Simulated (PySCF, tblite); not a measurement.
**C4H10OP2Se: geometry, infrared bands and NMR shifts**

What infrared bands and NMR shifts should C4H10OP2Se (`PP1(=[Se])CCOCC1`) show?

The runs use tblite 0.8.0 and PySCF 2.14.0, with density-fitted response routines of our own; the level of theory stands in each step. All values are computed, except where a source is named. Atoms count from 0, in the outputs and in this text.

## (1) The molecule as given

18 atoms, charge 0, multiplicity 1; geometry from: force field or distance geometry start.

Bonds of the start (Å): P0–P1 2.15, P1–Se2 2.03, P1–C3 1.81, C3–C4 1.52, C4–O5 1.35, O5–C6 1.36, C6–C7 1.50, C7–P1 1.81, P0–H8 1.46, P0–H9 1.45, C3–H10 1.10, C3–H11 1.13, C4–H12 1.12, C4–H13 1.11, C6–H14 1.13, C6–H15 1.10, C7–H16 1.11, C7–H17 1.11.

## (2) Optimising the geometry with GFN2-xTB

What the job is given:

```
{"job": {"kind": "relax", "xc": "GFN2-xTB", "basis": "xTB"}, "charge": 0, "multiplicity": 1}
P      2.627800    -0.877500     0.474800
P      0.760500    -0.583800    -0.544500
Se     0.604800    -1.723300    -2.217100
C     -0.677900    -1.144000     0.407200
C     -1.804800    -0.586800    -0.447400
O     -1.947300     0.758200    -0.437800
C     -0.884600     1.578800    -0.228900
C      0.416600     1.168700    -0.844000
H      3.191900     0.430700     0.787500
H      3.490600    -1.632700    -0.414900
H     -0.733000    -2.233700     0.542000
H     -0.710800    -0.568100     1.377100
H     -1.501500    -0.883300    -1.486200
H     -2.744300    -1.156000    -0.296300
H     -0.678400     1.685600     0.881300
H     -1.125800     2.594100    -0.564500
H      0.478900     1.432300    -1.918000
H      1.228600     1.747200    -0.346900
```

Started as:

```console
> OMP_NUM_THREADS=1 python probes_run.py task.json out
```

One launch serves the whole session: the jobs run in the order shown.

Output:

```text
step      E/eV     max force
  0    -705.17763    2.997
  1    -705.67568    1.843
  2    -705.95578    1.417
  3    -706.22710    1.230
  4    -706.35284    0.920
  5    -706.40920    0.675
  6    -706.44697    0.518
  7    -706.47842    0.488
  8    -706.50251    0.366
  9    -706.51770    0.280
 10    -706.53172    0.268
 11    -706.54619    0.325
 12    -706.55849    0.298
 13    -706.56810    0.194
 14    -706.57692    0.227
 15    -706.58566    0.231
 16    -706.59295    0.229
 17    -706.59742    0.152
 18    -706.60044    0.164
 19    -706.60398    0.167
 20    -706.60915    0.265
 21    -706.61628    0.315
 22    -706.62504    0.265
 23    -706.63439    0.275
 24    -706.64268    0.223
 25    -706.64852    0.226
 26    -706.65234    0.186
 27    -706.65553    0.138
 28    -706.65876    0.156
 29    -706.66202    0.137
 30    -706.66517    0.126
 31    -706.66830    0.150
 32    -706.67174    0.172
 33    -706.67542    0.159
 34    -706.67861    0.122
 35    -706.68089    0.105
 36    -706.68271    0.109
 37    -706.68471    0.106
 38    -706.68730    0.150
 39    -706.69055    0.165
 40    -706.69402    0.124
 41    -706.69724    0.153
 42    -706.70015    0.168
 43    -706.70307    0.175
 44    -706.70739    0.217
 45    -706.71438    0.279
 46    -706.72515    0.240
 47    -706.73441    0.254
 48    -706.74546    0.345
 49    -706.73329    0.656
 50    -706.75981    0.198
 51    -706.76529    0.175
 52    -706.77796    0.282
 53    -706.78301    0.241
 54    -706.78909    0.164
 55    -706.79439    0.120
 56    -706.79733    0.149
 57    -706.80034    0.133
 58    -706.80227    0.097
 59    -706.80346    0.105
 60    -706.80454    0.103
 61    -706.80567    0.083
 62    -706.80688    0.104
 63    -706.80798    0.109
 64    -706.80885    0.071
 65    -706.80948    0.054
 66    -706.80996    0.046
 67    -706.81042    0.054
 68    -706.81096    0.054
 69    -706.81155    0.052
 70    -706.81210    0.055
 71    -706.81252    0.041
 72    -706.81288    0.052
 73    -706.81325    0.046
 74    -706.81371    0.051
 75    -706.81434    0.065
 76    -706.81511    0.071
 77    -706.81591    0.080
 78    -706.81669    0.066
 79    -706.81754    0.069
 80    -706.81866    0.068
 81    -706.81996    0.095
 82    -706.82125    0.084
 83    -706.82217    0.129
 84    -706.82303    0.086
 85    -706.82391    0.106
 86    -706.82514    0.092
 87    -706.82596    0.073
 88    -706.82663    0.052
 89    -706.82719    0.070
 90    -706.82786    0.093
 91    -706.82845    0.087
 92    -706.82912    0.069
 93    -706.82963    0.068
 94    -706.83007    0.059
 95    -706.83044    0.062
 96    -706.83077    0.046
 97    -706.83098    0.031
 98    -706.83111    0.029
 99    -706.83120    0.026
100    -706.83127    0.019
101    -706.83134    0.017
102    -706.83139    0.020
103    -706.83148    0.024
104    -706.83156    0.022
105    -706.83163    0.019
106    -706.83170    0.018
107    -706.83175    0.016
108    -706.83180    0.016
109    -706.83183    0.014
110    -706.83185    0.013
111    -706.83187    0.012
112    -706.83190    0.010
113    -706.83191    0.008
```

Along the way: (not every step is listed)

```
step  energy from step 0 (eV)  largest force (eV/Å)
   0                   0.0000                2.9974
   1                  -0.4981                1.8433
   2                  -0.7781                1.4167
   3                  -1.0495                1.2301
   4                  -1.1752                0.9196
   5                  -1.2316                0.6751
   6                  -1.2693                0.5179
   7                  -1.3008                0.4875
   8                  -1.3249                0.3657
  18                  -1.4228                0.1641
  28                  -1.4811                0.1562
  38                  -1.5097                0.1495
  48                  -1.5678                0.3454
  58                  -1.6246                0.0972
  68                  -1.6333                0.0540
  78                  -1.6391                0.0658
  88                  -1.6490                0.0520
  98                  -1.6535                0.0291
 108                  -1.6542                0.0160
 109                  -1.6542                0.0143
 110                  -1.6542                0.0129
 111                  -1.6542                0.0121
 112                  -1.6543                0.0103
 113                  -1.6543                0.0085
```

Distances of close pairs at the start and the end, largest changes first:

```
  bond  before (Å)  after (Å)  change (Å)
P1–Se2       2.030      2.103      +0.073
 P0–H8       1.459      1.392      -0.067
 P0–H9       1.451      1.393      -0.058
 C4–O5       1.353      1.409      +0.057
 O5–C6       1.359      1.409      +0.050
 P0–P1       2.148      2.196      +0.048
 P1–C3       1.813      1.854      +0.040
 P1–C7       1.811      1.850      +0.039
```

The end geometry stands in the next job.

## (3) Infrared spectrum with GFN2-xTB

What the job is given:

```
{"job": {"kind": "ir", "xc": "GFN2-xTB", "basis": "xTB"}, "charge": 0, "multiplicity": 1}
P      2.347327    -0.177473     0.895358
P      0.894995    -0.539992    -0.711247
Se     1.446659    -1.659628    -2.403790
C     -0.585168    -1.219161     0.174306
C     -1.809066    -0.517676    -0.405971
O     -1.917337     0.837832    -0.035464
C     -0.709528     1.563503    -0.008558
C      0.280523     1.162008    -1.094392
H      3.372951    -0.016398    -0.031476
H      2.591000    -1.544264     1.007629
H     -0.639415    -2.290650    -0.028653
H     -0.505949    -1.060270     1.252931
H     -1.779141    -0.617618    -1.504185
H     -2.731205    -0.984398    -0.048634
H     -0.216545     1.446859     0.974145
H     -1.001320     2.612229    -0.116961
H     -0.178892     1.163598    -2.085505
H      1.131353     1.847814    -1.105950
```

Output:

```text
mode    cm-1     km/mol
  1      61.5      4.97
  2     112.7      3.33
  3     116.5      3.98
  4     133.4      5.17
  5     155.7      9.05
  6     196.8      3.06
  7     246.7      4.98
  8     260.8      4.75
  9     295.8      0.50
 10     418.4      5.11
 11     428.7     18.23
 12     521.7     61.46
 13     534.9      1.87
 14     670.1     37.22
 15     685.3     17.34
 16     724.2     11.69
 17     745.7     48.20
 18     801.1     45.97
 19     835.2      8.56
 20     905.4     37.72
 21     952.8     22.13
 22     979.3     64.49
 23     986.2      1.69
 24    1053.2     39.55
 25    1070.9     13.94
 26    1095.3      3.21
 27    1112.6      4.40
 28    1153.9     38.79
 29    1173.4     14.76
 30    1214.8     26.99
 31    1242.0      1.29
 32    1258.2      2.68
 33    1331.4      2.80
 34    1331.9     21.79
 35    1407.1      1.69
 36    1415.3      9.56
 37    1480.2      2.96
 38    1480.5      2.55
 39    2283.3     54.24
 40    2331.8     51.58
 41    2801.8     60.32
 42    2836.9     36.72
 43    2945.0     15.94
 44    2951.6      9.24
 45    2957.4     24.77
 46    2963.5     23.09
 47    2964.1     11.38
 48    2969.9      9.88
```

The strongest bands and the atoms that carry them (share of the mass-weighted mode):

```
cm⁻¹  km/mol                                 atoms
 522    61.5                               P1 61 %
 746    48.2                      H8 65 %, P1 15 %
 801    46.0  C7 19 %, H17 17 %, C3 11 %, H10 11 %
 979    64.5           H17 19 %, H10 19 %, O5 11 %
1053    39.5             C4 26 %, C3 14 %, C6 14 %
2283    54.2                      H9 60 %, H8 37 %
2332    51.6                      H8 60 %, H9 37 %
2802    60.3                              H14 93 %
```

## (4) Shielding tensors: PBE0/pcSseg-1

Settings changed since step 3:

```diff
@@ -1,2 +1,2 @@
-{"job": {"kind": "ir", "xc": "GFN2-xTB", "basis": "xTB"}, "charge": 0, "multiplicity": 1}
+{"job": {"kind": "nmr", "xc": "PBE0", "basis": "pcSseg-1"}, "charge": 0, "multiplicity": 1}
 P      2.347327    -0.177473     0.895358
```

Level: GIAO PBE0/pcSseg-1 NMR shielding, non-relativistic, gas phase.

Output:

```text
coarse grid: 70776 points
cycle   1  E = -3316.7232015883  dE =  1.314e-01  |g| = 8.605e-01  |ddm| = 4.074e+00
cycle   2  E = -3316.6347397335  dE =  8.846e-02  |g| = 9.185e-01  |ddm| = 1.938e+00
cycle   3  E = -3316.7983154460  dE = -1.636e-01  |g| = 2.986e-01  |ddm| = 1.493e+00
cycle   4  E = -3316.8154819444  dE = -1.717e-02  |g| = 6.315e-02  |ddm| = 3.773e-01
cycle   5  E = -3316.8161249867  dE = -6.430e-04  |g| = 2.491e-02  |ddm| = 1.069e-01
cycle   6  E = -3316.8162996278  dE = -1.746e-04  |g| = 4.142e-03  |ddm| = 4.501e-02
cycle   7  E = -3316.8163036178  dE = -3.990e-06  |g| = 1.868e-03  |ddm| = 7.700e-03
final grid: 146688 points
cycle   8  E = -3316.8164195335  dE =  6.055e-07  |g| = 2.572e-03  |ddm| = 5.175e-03
cycle   9  E = -3316.8164178900  dE =  1.643e-06  |g| = 3.692e-03  |ddm| = 7.013e-03
cycle  10  E = -3316.8164210739  dE = -3.184e-06  |g| = 2.939e-04  |ddm| = 4.383e-03
cycle  11  E = -3316.8164210953  dE = -2.143e-08  |g| = 3.560e-05  |ddm| = 4.011e-04
cycle  12  E = -3316.8164210956  dE = -2.456e-10  |g| = 1.068e-05  |ddm| = 4.878e-05
converged SCF energy = -3316.8164210956

GIAO shielding tensors (ppm)
atom      isotropic    diamagn.    paramagn.     s11        s22        s33       span
  0 P      449.293     966.249    -516.956    346.818    411.298    589.763    242.945
  1 P      291.052     963.971    -672.919    181.863    240.989    450.305    268.442
  2 Se    1857.031    3000.029   -1142.998   1548.436   1840.776   2181.882    633.446
  3 C      144.714     255.742    -111.028    116.852    148.511    168.779     51.927
  4 C      125.576     244.743    -119.167     98.967    109.204    168.556     69.589
  5 O      316.912     393.901     -76.990    280.452    294.622    375.662     95.210
  6 C      124.278     246.448    -122.169     99.582    109.654    163.599     64.017
  7 C      145.660     256.606    -110.946    120.994    143.530    172.455     51.461
  8 H       28.772      29.102      -0.330     24.038     27.732     34.546     10.508
  9 H       28.537      28.969      -0.432     24.550     27.343     33.717      9.167
 10 H       29.908      31.256      -1.348     25.380     29.393     34.953      9.573
 11 H       29.085      31.751      -2.667     25.451     27.545     34.257      8.806
 12 H       27.287      29.997      -2.710     23.139     27.400     31.321      8.182
 13 H       27.499      28.173      -0.674     21.926     26.698     33.873     11.946
 14 H       27.698      30.436      -2.738     23.399     27.548     32.147      8.748
 15 H       27.514      28.429      -0.915     22.129     26.554     33.859     11.729
 16 H       29.148      31.172      -2.024     25.621     28.404     33.419      7.798
 17 H       29.736      31.375      -1.639     26.042     28.385     34.783      8.741
```

Wall time 49 s (1 thread of Arm Neoverse V2, shared host); peak memory 1.1 GiB.

Shifts follow as δ = σ(reference) − σ, with reference shieldings (ppm) from runs at the same level and on the same kind of geometry: 1H TMS 31.72, 13C TMS 186.9, 17O H2O 336.1, 31P H3PO4 318.4, 77Se Me2Se 1758. The references are single molecules in the gas phase, so shifts against H2O, NH3, PH3, H3PO4 or CFCl3 are not on the usual liquid scales and can be off by tens of ppm. Atoms listed in one row are averaged.

```
   atoms                                            environment  σ (ppm)  δ (ppm)
  C4, C6                                    sp3 CH2 bonded to O    124.9     62.0
  C3, C7                                    sp3 CH2 bonded to P    145.2     41.7
H12, H15                     hydrogen on an sp3 CH2 bonded to O    27.40     4.32
H13, H14                     hydrogen on an sp3 CH2 bonded to O    27.60     4.12
  H8, H9                   hydrogen on a phosphorus bonded to P    28.65     3.06
H11, H17                     hydrogen on an sp3 CH2 bonded to P    29.41     2.31
H10, H16                     hydrogen on an sp3 CH2 bonded to P    29.53     2.19
      P1  phosphorus bonded to 2 C, P, Se, in a 6-membered ring    291.1     27.3
      P0                            phosphorus bonded to P, 2 H    449.3   -130.9
     Se2                                   selenium bonded to P     1857      -99
      O5                                           ether oxygen    316.9     19.2
```

Charges from the same density, by scheme (e):

```
 atoms  Mulliken    IAO  Hirshfeld  ESP fit
    P0      0.02  -0.03       0.06    -0.17
    P1      0.15   0.80       0.27    -0.12
   Se2     -0.39  -0.56      -0.32    -0.28
C3, C7     -0.40  -0.49      -0.12    -0.30
C4, C6      0.08  -0.05       0.00     0.19
    O5     -0.52  -0.40      -0.15    -0.42
```

Mayer bond orders: P0–P1 0.93, P1–Se2 1.52, P1–C3 0.86, C3–C4 1.03, C4–O5 0.93, O5–C6 0.93, C6–C7 1.01, C7–P1 0.87.

Ring of atoms P1, C3, C4, O5, C6, C7: NICS(0) -3.3, NICS(1) -2.7, NICS(1)zz 1.5 ppm (means of both faces).

## (5) Summary of results

| quantity | value |
| --- | --- |
| strongest single infrared mode (GFN2-xTB) | 979 cm⁻¹, 64 km/mol |
| zero-point energy (GFN2-xTB) | 83.8 kcal/mol |
| 13C shifts against TMS (PBE0/pcSseg-1, means over atoms taken as alike) | 62.0, 41.7 ppm |
| 1H shifts against TMS (PBE0/pcSseg-1, means over atoms taken as alike) | 4.32, 4.12, 3.06, 2.31, 2.19 ppm |
| 31P shifts against H3PO4 (PBE0/pcSseg-1) | 27.3, -130.9 ppm |
| 77Se shifts against Me2Se (PBE0/pcSseg-1) | -99 ppm |
| 17O shifts against H2O (PBE0/pcSseg-1) | 19.2 ppm |

In words: Over 113 steps the energy fell by 1.654 eV; of the close pairs, P1–Se2 changed most, 2.030 to 2.103 Å. No mode is imaginary among the 48: a minimum at this level. The strongest single mode, at 979 cm⁻¹, is spread over many atoms; the largest shares are those of H17, H10. GFN2-xTB is a fitted tight-binding method: band positions and strengths are rough. Its intensities can rank the bands wrongly. C4, C6 (mean) (sp3 CH2 bonded to O) lies farthest downfield among carbon, at 62.0 ppm; deshielded by the electronegative neighbour. At PBE0/pcSseg-1: The largest span, 633 ppm, is at Se2, where the paramagnetic term is -1143 ppm. Spin-orbit coupling is left out, which matters for shieldings and couplings at and beside the heavy atoms.
